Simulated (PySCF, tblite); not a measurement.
# C5H16AlAs: geometry, infrared bands and NMR shifts

Wanted: the infrared bands and NMR shifts of C5H16AlAs (`CCC(CC)[AsH2+][AlH3-]`), by calculation.

Programs: tblite 0.8.0 and PySCF 2.14.0, with density-fitted response routines of our own. Each step states its level of theory. These are calculated values for one molecule in the gas phase, unless marked as measured. Atoms are numbered from 0 throughout.

### Step 1. Starting geometry

23 atoms, charge 0, multiplicity 1; geometry from: force field or distance geometry start.

Bonds of the start (Å): C0–C1 1.51, C1–C2 1.49, C2–C3 1.49, C3–C4 1.51, C2–As5 1.97, As5–Al6 2.44, C0–H7 1.13, C0–H8 1.11, C0–H9 1.12, C1–H10 1.12, C1–H11 1.12, C2–H12 1.13, C3–H13 1.11, C3–H14 1.11, C4–H15 1.13, C4–H16 1.13, C4–H17 1.10, As5–H18 1.55, As5–H19 1.58, Al6–H20 1.60, Al6–H21 1.61, Al6–H22 1.59.

### Step 2. Optimising the geometry with GFN2-xTB

What the job is given:

```
{"job": {"kind": "relax", "xc": "GFN2-xTB", "basis": "xTB"}, "charge": 0, "multiplicity": 1}
C     -1.530100    -1.890000    -0.790000
C     -1.123400    -0.944400     0.311300
C     -0.537900     0.294100    -0.278700
C     -0.087600     1.329700     0.697000
C     -1.256500     1.738900     1.562100
As     0.989000    -0.182700    -1.430600
Al     3.099400    -0.217100    -0.204900
H     -2.659100    -1.921900    -0.807600
H     -1.177000    -1.565900    -1.787100
H     -1.161100    -2.927700    -0.581800
H     -0.280500    -1.454800     0.848500
H     -1.988300    -0.775700     1.005600
H     -1.292400     0.751800    -0.990500
H      0.704100     0.971200     1.392700
H      0.314600     2.252500     0.224100
H     -0.984100     2.590800     2.256000
H     -2.033700     2.146200     0.857400
H     -1.686100     0.897400     2.128500
H      0.836100    -1.587300    -2.078300
H      1.134200     0.972800    -2.494500
H      4.238000     0.197800    -1.253700
H      3.068900     0.949300     0.900200
H      3.408800    -1.597900     0.524500
```

Run with:

```
$ OMP_NUM_THREADS=1 python probes_run.py task.json out
```

One launch serves the whole session: the jobs run in the order shown.

Log:

```text
step      E/eV     max force
  0    -605.33756    2.513
  1    -605.75890    2.108
  2    -606.06916    1.413
  3    -606.33319    1.050
  4    -606.52916    0.840
  5    -606.61425    0.514
  6    -606.65515    0.463
  7    -606.68461    0.330
  8    -606.70387    0.290
  9    -606.71652    0.245
 10    -606.72497    0.196
 11    -606.73224    0.179
 12    -606.74098    0.244
 13    -606.75072    0.324
 14    -606.75986    0.254
 15    -606.76705    0.173
 16    -606.77273    0.146
 17    -606.77790    0.239
 18    -606.78237    0.214
 19    -606.78550    0.110
 20    -606.78777    0.102
 21    -606.78987    0.127
 22    -606.79199    0.139
 23    -606.79405    0.114
 24    -606.79602    0.108
 25    -606.79814    0.153
 26    -606.80055    0.192
 27    -606.80291    0.152
 28    -606.80464    0.079
 29    -606.80589    0.078
 30    -606.80722    0.125
 31    -606.80900    0.153
 32    -606.81134    0.133
 33    -606.81417    0.131
 34    -606.81751    0.187
 35    -606.82168    0.215
 36    -606.82692    0.206
 37    -606.83264    0.183
 38    -606.83815    0.200
 39    -606.84420    0.218
 40    -606.85147    0.265
 41    -606.85987    0.239
 42    -606.86874    0.265
 43    -606.87696    0.207
 44    -606.88304    0.215
 45    -606.88271    0.337
 46    -606.89146    0.135
 47    -606.89474    0.123
 48    -606.90276    0.189
 49    -606.90579    0.172
 50    -606.91028    0.152
 51    -606.91345    0.137
 52    -606.91749    0.206
 53    -606.92110    0.200
 54    -606.92399    0.107
 55    -606.92591    0.102
 56    -606.92780    0.147
 57    -606.93034    0.201
 58    -606.93355    0.164
 59    -606.93568    0.080
 60    -606.93691    0.065
 61    -606.93773    0.068
 62    -606.93852    0.060
 63    -606.93921    0.060
 64    -606.93987    0.052
 65    -606.94056    0.070
 66    -606.94143    0.087
 67    -606.94249    0.089
 68    -606.94374    0.075
 69    -606.94513    0.104
 70    -606.94672    0.099
 71    -606.94838    0.106
 72    -606.95018    0.114
 73    -606.95201    0.100
 74    -606.95401    0.119
 75    -606.95586    0.095
 76    -606.95748    0.083
 77    -606.95880    0.086
 78    -606.96022    0.107
 79    -606.96175    0.109
 80    -606.96332    0.086
 81    -606.96490    0.110
 82    -606.96678    0.124
 83    -606.96895    0.110
 84    -606.97122    0.103
 85    -606.97315    0.099
 86    -606.97504    0.106
 87    -606.97722    0.121
 88    -606.98076    0.137
 89    -606.98384    0.177
 90    -606.98656    0.158
 91    -606.98876    0.103
 92    -606.99090    0.100
 93    -606.99297    0.105
 94    -606.99496    0.259
 95    -606.99727    0.174
 96    -607.00038    0.092
 97    -607.00248    0.090
 98    -607.00437    0.093
 99    -607.00701    0.101
100    -607.00829    0.083
101    -607.00953    0.074
102    -607.01063    0.086
103    -607.01180    0.070
104    -607.01305    0.068
105    -607.01433    0.063
106    -607.01530    0.052
107    -607.01598    0.063
108    -607.01670    0.063
109    -607.01787    0.095
110    -607.01969    0.115
111    -607.02170    0.100
112    -607.02318    0.086
113    -607.02412    0.061
114    -607.02480    0.061
115    -607.02560    0.063
116    -607.02676    0.068
117    -607.02767    0.056
118    -607.02850    0.068
119    -607.02931    0.074
120    -607.03033    0.061
121    -607.03149    0.064
122    -607.03251    0.059
123    -607.03328    0.069
124    -607.03393    0.054
125    -607.03479    0.052
126    -607.03583    0.065
127    -607.03703    0.080
128    -607.03819    0.067
129    -607.03919    0.063
130    -607.03995    0.058
131    -607.04055    0.051
132    -607.04103    0.039
133    -607.04142    0.036
134    -607.04174    0.041
135    -607.04202    0.034
136    -607.04229    0.035
137    -607.04257    0.036
138    -607.04293    0.041
139    -607.04344    0.056
140    -607.04408    0.061
141    -607.04470    0.055
142    -607.04520    0.050
143    -607.04561    0.045
144    -607.04600    0.047
145    -607.04641    0.039
146    -607.04675    0.027
147    -607.04696    0.026
148    -607.04711    0.021
149    -607.04725    0.025
150    -607.04741    0.027
151    -607.04756    0.022
152    -607.04769    0.020
153    -607.04781    0.021
154    -607.04795    0.020
155    -607.04810    0.025
156    -607.04824    0.025
157    -607.04840    0.027
158    -607.04859    0.029
159    -607.04881    0.026
160    -607.04904    0.026
161    -607.04924    0.029
162    -607.04942    0.028
163    -607.04957    0.022
164    -607.04970    0.021
165    -607.04980    0.022
166    -607.04987    0.015
167    -607.04993    0.013
168    -607.04997    0.011
169    -607.05000    0.013
170    -607.05004    0.014
171    -607.05009    0.014
172    -607.05015    0.015
173    -607.05020    0.015
174    -607.05024    0.012
175    -607.05027    0.011
176    -607.05030    0.012
177    -607.05034    0.014
178    -607.05039    0.016
179    -607.05044    0.016
180    -607.05049    0.015
181    -607.05055    0.018
182    -607.05062    0.019
183    -607.05069    0.021
184    -607.05074    0.014
185    -607.05077    0.011
186    -607.05079    0.010
```

Relaxation path: (not every step is listed)

```csv
step,energy from step 0 (eV),largest force (eV/Å)
0,0.0000,2.5131
1,-0.4213,2.1081
2,-0.7316,1.4131
3,-0.9956,1.0501
4,-1.1916,0.8396
5,-1.2767,0.5142
6,-1.3176,0.4633
7,-1.3470,0.3303
8,-1.3663,0.2899
25,-1.4606,0.1530
42,-1.5312,0.2651
59,-1.5981,0.0801
76,-1.6199,0.0835
93,-1.6554,0.1054
110,-1.6821,0.1150
127,-1.6995,0.0801
144,-1.7084,0.0467
161,-1.7117,0.0291
178,-1.7128,0.0161
181,-1.7130,0.0178
182,-1.7131,0.0194
183,-1.7131,0.0206
184,-1.7132,0.0143
185,-1.7132,0.0111
186,-1.7132,0.0098
```

Distances of close pairs at the start and the end, largest changes first:

```csv
bond,before (Å),after (Å),change (Å)
As5–Al6,2.441,2.600,+0.159
As5–H19,1.577,1.493,-0.084
As5–H18,1.554,1.506,-0.048
C4–H15,1.132,1.087,-0.045
C2–C3,1.492,1.532,+0.039
C0–H7,1.130,1.090,-0.039
C1–C2,1.492,1.529,+0.038
Al6–H20,1.603,1.566,-0.037
```

The next job starts from the end point, and lists it.

### Step 3. Infrared spectrum with GFN2-xTB

What the job is given:

```
{"job": {"kind": "ir", "xc": "GFN2-xTB", "basis": "xTB"}, "charge": 0, "multiplicity": 1}
C     -1.317819    -2.115471    -0.769823
C     -1.018225    -1.032134     0.260101
C     -0.558840     0.274492    -0.388288
C     -0.080391     1.297391     0.646451
C     -1.145925     1.704311     1.657731
As     0.996333    -0.051256    -1.588128
Al     3.056085    -0.196819    -0.008891
H     -2.019408    -1.748962    -1.519826
H     -0.395450    -2.424384    -1.273803
H     -1.751635    -2.990215    -0.290113
H     -0.230445    -1.384743     0.933707
H     -1.917434    -0.850899     0.854531
H     -1.389275     0.701270    -0.967813
H      0.789166     0.876376     1.173737
H      0.261611     2.194846     0.114691
H     -0.777933     2.516111     2.280585
H     -2.045168     2.043890     1.146753
H     -1.408835     0.873990     2.307154
H      0.242757    -0.447060    -2.830397
H      1.086142     1.355446    -2.080968
H      4.105516    -0.860846    -0.962584
H      3.128813     1.362384     0.200173
H      2.385608    -1.070734     1.115098
```

Log:

```text
mode    cm-1     km/mol
  1      43.0      0.30
  2      72.9      0.12
  3      94.9      0.25
  4     102.9      0.19
  5     164.2      0.14
  6     173.7      0.74
  7     185.6      0.93
  8     209.4      6.55
  9     218.4      0.19
 10     243.1      0.50
 11     287.0      1.47
 12     304.7      4.86
 13     350.1      0.28
 14     373.0      4.35
 15     401.1      4.98
 16     435.4      3.78
 17     599.0     43.38
 18     680.1    406.54
 19     704.0     59.43
 20     725.4    454.12
 21     750.6    365.15
 22     758.2    342.79
 23     808.0     16.52
 24     842.9      1.06
 25     904.1      4.20
 26     965.5      3.39
 27     997.9    171.65
 28    1018.0      1.01
 29    1049.5     10.21
 30    1078.7      7.22
 31    1085.6      0.53
 32    1126.1      5.31
 33    1146.8      7.25
 34    1195.7      3.62
 35    1233.8      0.50
 36    1265.4      2.70
 37    1292.4      1.59
 38    1328.8      0.84
 39    1344.1      0.13
 40    1402.6      4.22
 41    1412.1      2.48
 42    1458.3      0.09
 43    1474.3      2.00
 44    1481.2      6.63
 45    1491.6      4.85
 46    1499.0      2.19
 47    1508.1      3.33
 48    1641.6    148.14
 49    1643.6    338.44
 50    1687.0    333.07
 51    1872.1    766.02
 52    1971.2    542.37
 53    2862.0     13.68
 54    2869.1     73.72
 55    2904.3     42.29
 56    2930.0     34.41
 57    2944.8     42.86
 58    2965.3     55.04
 59    2999.7     32.02
 60    3025.1     38.22
 61    3033.6     26.50
 62    3039.8     31.29
 63    3051.0     25.36
```

Which atoms move in the most intense modes:

```csv
cm⁻¹,km/mol,atoms
680,406.5,"H18 58 %, C2 11 %"
725,454.1,"H21 29 %, H22 24 %, H20 17 %, H19 12 %"
751,365.1,"H22 52 %, H20 34 %"
758,342.8,"H21 61 %, H20 21 %"
1644,338.4,"H22 77 %, H21 18 %"
1687,333.1,H20 96 %
1872,766.0,H18 98 %
1971,542.4,H19 98 %
```

### Step 4. Nuclear shieldings: PBE0/pcSseg-1

Settings changed since step 3:

```diff
@@ -1,2 +1,2 @@
-{"job": {"kind": "ir", "xc": "GFN2-xTB", "basis": "xTB"}, "charge": 0, "multiplicity": 1}
+{"job": {"kind": "nmr", "xc": "PBE0", "basis": "pcSseg-1"}, "charge": 0, "multiplicity": 1}
 C     -1.317819    -2.115471    -0.769823
```

Level: GIAO PBE0/pcSseg-1 NMR shielding, non-relativistic, gas phase.

Log:

```text
coarse grid: 79136 points
cycle   1  E = -2677.4572318408  dE = -5.643e-01  |g| = 8.092e-01  |ddm| = 4.114e+00
cycle   2  E = -2677.4446881468  dE =  1.254e-02  |g| = 7.258e-01  |ddm| = 9.692e-01
cycle   3  E = -2677.5193736987  dE = -7.469e-02  |g| = 1.284e-01  |ddm| = 6.680e-01
cycle   4  E = -2677.5228384029  dE = -3.465e-03  |g| = 4.663e-02  |ddm| = 1.719e-01
cycle   5  E = -2677.5233818506  dE = -5.434e-04  |g| = 6.936e-03  |ddm| = 4.726e-02
cycle   6  E = -2677.5233931736  dE = -1.132e-05  |g| = 1.729e-03  |ddm| = 8.150e-03
cycle   7  E = -2677.5233939080  dE = -7.344e-07  |g| = 4.007e-04  |ddm| = 2.268e-03
final grid: 166960 points
cycle   8  E = -2677.5233513682  dE = -2.233e-07  |g| = 3.947e-04  |ddm| = 3.598e-03
cycle   9  E = -2677.5233513577  dE =  1.046e-08  |g| = 4.477e-04  |ddm| = 7.838e-04
cycle  10  E = -2677.5233514069  dE = -4.921e-08  |g| = 4.180e-05  |ddm| = 3.977e-04
cycle  11  E = -2677.5233514073  dE = -3.683e-10  |g| = 1.506e-05  |ddm| = 5.053e-05
converged SCF energy = -2677.5233514073

GIAO shielding tensors (ppm)
atom      isotropic    diamagn.    paramagn.     s11        s22        s33       span
  0 C      167.239     249.098     -81.859    158.349    162.073    181.295     22.946
  1 C      161.177     250.022     -88.845    151.957    161.301    170.272     18.315
  2 C      141.308     252.980    -111.671    117.646    143.292    162.986     45.340
  3 C      151.783     250.293     -98.510    139.707    151.417    164.224     24.517
  4 C      172.054     246.476     -74.422    158.128    171.218    186.816     28.688
  5 As    1662.776    2881.006   -1218.230   1463.302   1628.402   1896.625    433.323
  6 Al     433.066     794.621    -361.554    422.875    431.295    445.029     22.154
  7 H       30.886      30.978      -0.092     26.846     28.678     37.134     10.288
  8 H       30.764      31.551      -0.787     25.262     32.470     34.560      9.298
  9 H       30.263      28.674       1.589     25.270     27.034     38.485     13.215
 10 H       29.959      33.278      -3.319     26.346     29.082     34.450      8.104
 11 H       29.820      33.135      -3.315     23.170     30.446     35.843     12.672
 12 H       29.340      35.652      -6.312     25.728     28.175     34.117      8.388
 13 H       29.134      33.760      -4.625     22.644     30.863     33.896     11.252
 14 H       29.944      33.913      -3.968     23.213     31.446     35.174     11.961
 15 H       30.363      28.337       2.027     25.359     27.490     38.241     12.882
 16 H       31.007      30.236       0.771     26.432     28.991     37.598     11.166
 17 H       30.414      30.681      -0.267     25.200     30.057     35.985     10.786
 18 H       27.194      31.185      -3.991     19.325     23.447     38.810     19.485
 19 H       28.286      32.534      -4.247     21.737     23.092     40.031     18.294
 20 H       27.540      28.390      -0.850     24.023     25.693     32.904      8.882
 21 H       27.336      29.295      -1.959     23.497     26.882     31.629      8.133
 22 H       27.303      29.522      -2.219     23.383     27.855     30.670      7.287
```

Wall time 98 s (1 thread of Arm Neoverse N1, shared host); peak memory 1.1 GiB.

The references, computed at this level on geometries of the same kind, shield at (ppm): 1H TMS 31.72, 13C TMS 186.9, 27Al AlH4- 490.0, 75As AsH3 1989. Their shielding less the atom's gives the shift. The references are single molecules in the gas phase. Shifts against hydride references such as AlH4− lie on their own scale. Atoms listed in one row are averaged.

```csv
atoms,environment,σ (ppm),δ (ppm)
C2,sp3 CH bonded to As,141.3,45.6
"C1, C3",sp3 CH2,156.5,30.4
"C0, C4",methyl carbon,169.6,17.3
"H20, H21, H22",hydrogen on an aluminium bonded to As,27.39,4.32
"H18, H19","hydrogen on an arsenic bonded to C, Al",27.74,3.98
H12,hydrogen on an sp3 CH bonded to As,29.34,2.38
"H11, H13",hydrogen on an sp3 CH2,29.48,2.24
"H10, H14",hydrogen on an sp3 CH2,29.95,1.77
"H7, H8, H9, H15, H16, H17",hydrogen on a methyl carbon,30.62,1.10
As5,"arsenic bonded to C, Al, 2 H",1663,326
Al6,"aluminium bonded to As, 3 H",433.1,56.9
```

The run also stored atomic charges by several schemes (e):

```csv
atoms,Mulliken,IAO,Hirshfeld,ESP fit
"C0, C4",-0.26,-0.41,-0.12,-0.43
"C1, C3",-0.23,-0.25,-0.07,0.12
C2,-0.46,-0.25,-0.05,-0.08
As5,-0.08,0.38,0.27,-0.05
Al6,0.65,0.30,0.27,0.71
```

Mayer bond orders: C0–C1 1.06, C1–C2 0.97, C2–C3 0.99, C3–C4 1.07, C2–As5 0.99, As5–Al6 0.27.

### Step 5. Outcome

| quantity | value |
| --- | --- |
| strongest single infrared mode (GFN2-xTB) | 1872 cm⁻¹, 766 km/mol |
| zero-point energy (GFN2-xTB) | 114.0 kcal/mol |
| 13C shifts against TMS (PBE0/pcSseg-1, means over atoms taken as alike) | 45.6, 30.4, 17.3 ppm |
| 1H shifts against TMS (PBE0/pcSseg-1, means over atoms taken as alike) | 4.32, 3.98, 2.38, 2.24, 1.77, 1.10 ppm |
| 75As shifts against AsH3 (PBE0/pcSseg-1) | 326 ppm |
| 27Al shifts against AlH4- (PBE0/pcSseg-1) | 56.9 ppm |

**Reading.** The optimisation took 186 steps and gained 1.713 eV; among the close pairs (by a distance rule), As5–Al6 changed most, from 2.441 to 2.600 Å. No mode is imaginary among the 63: a minimum at this level. The strongest single mode, at 1872 cm⁻¹, moves mainly H18. Unscaled tight-binding wavenumbers are off by several per cent, some by more. Its intensities can rank the bands wrongly. At PBE0/pcSseg-1: The largest span, 433 ppm, is at As5, where the paramagnetic term is -1218 ppm. Spin-orbit coupling is left out, which matters for shieldings and couplings at and beside the heavy atoms.
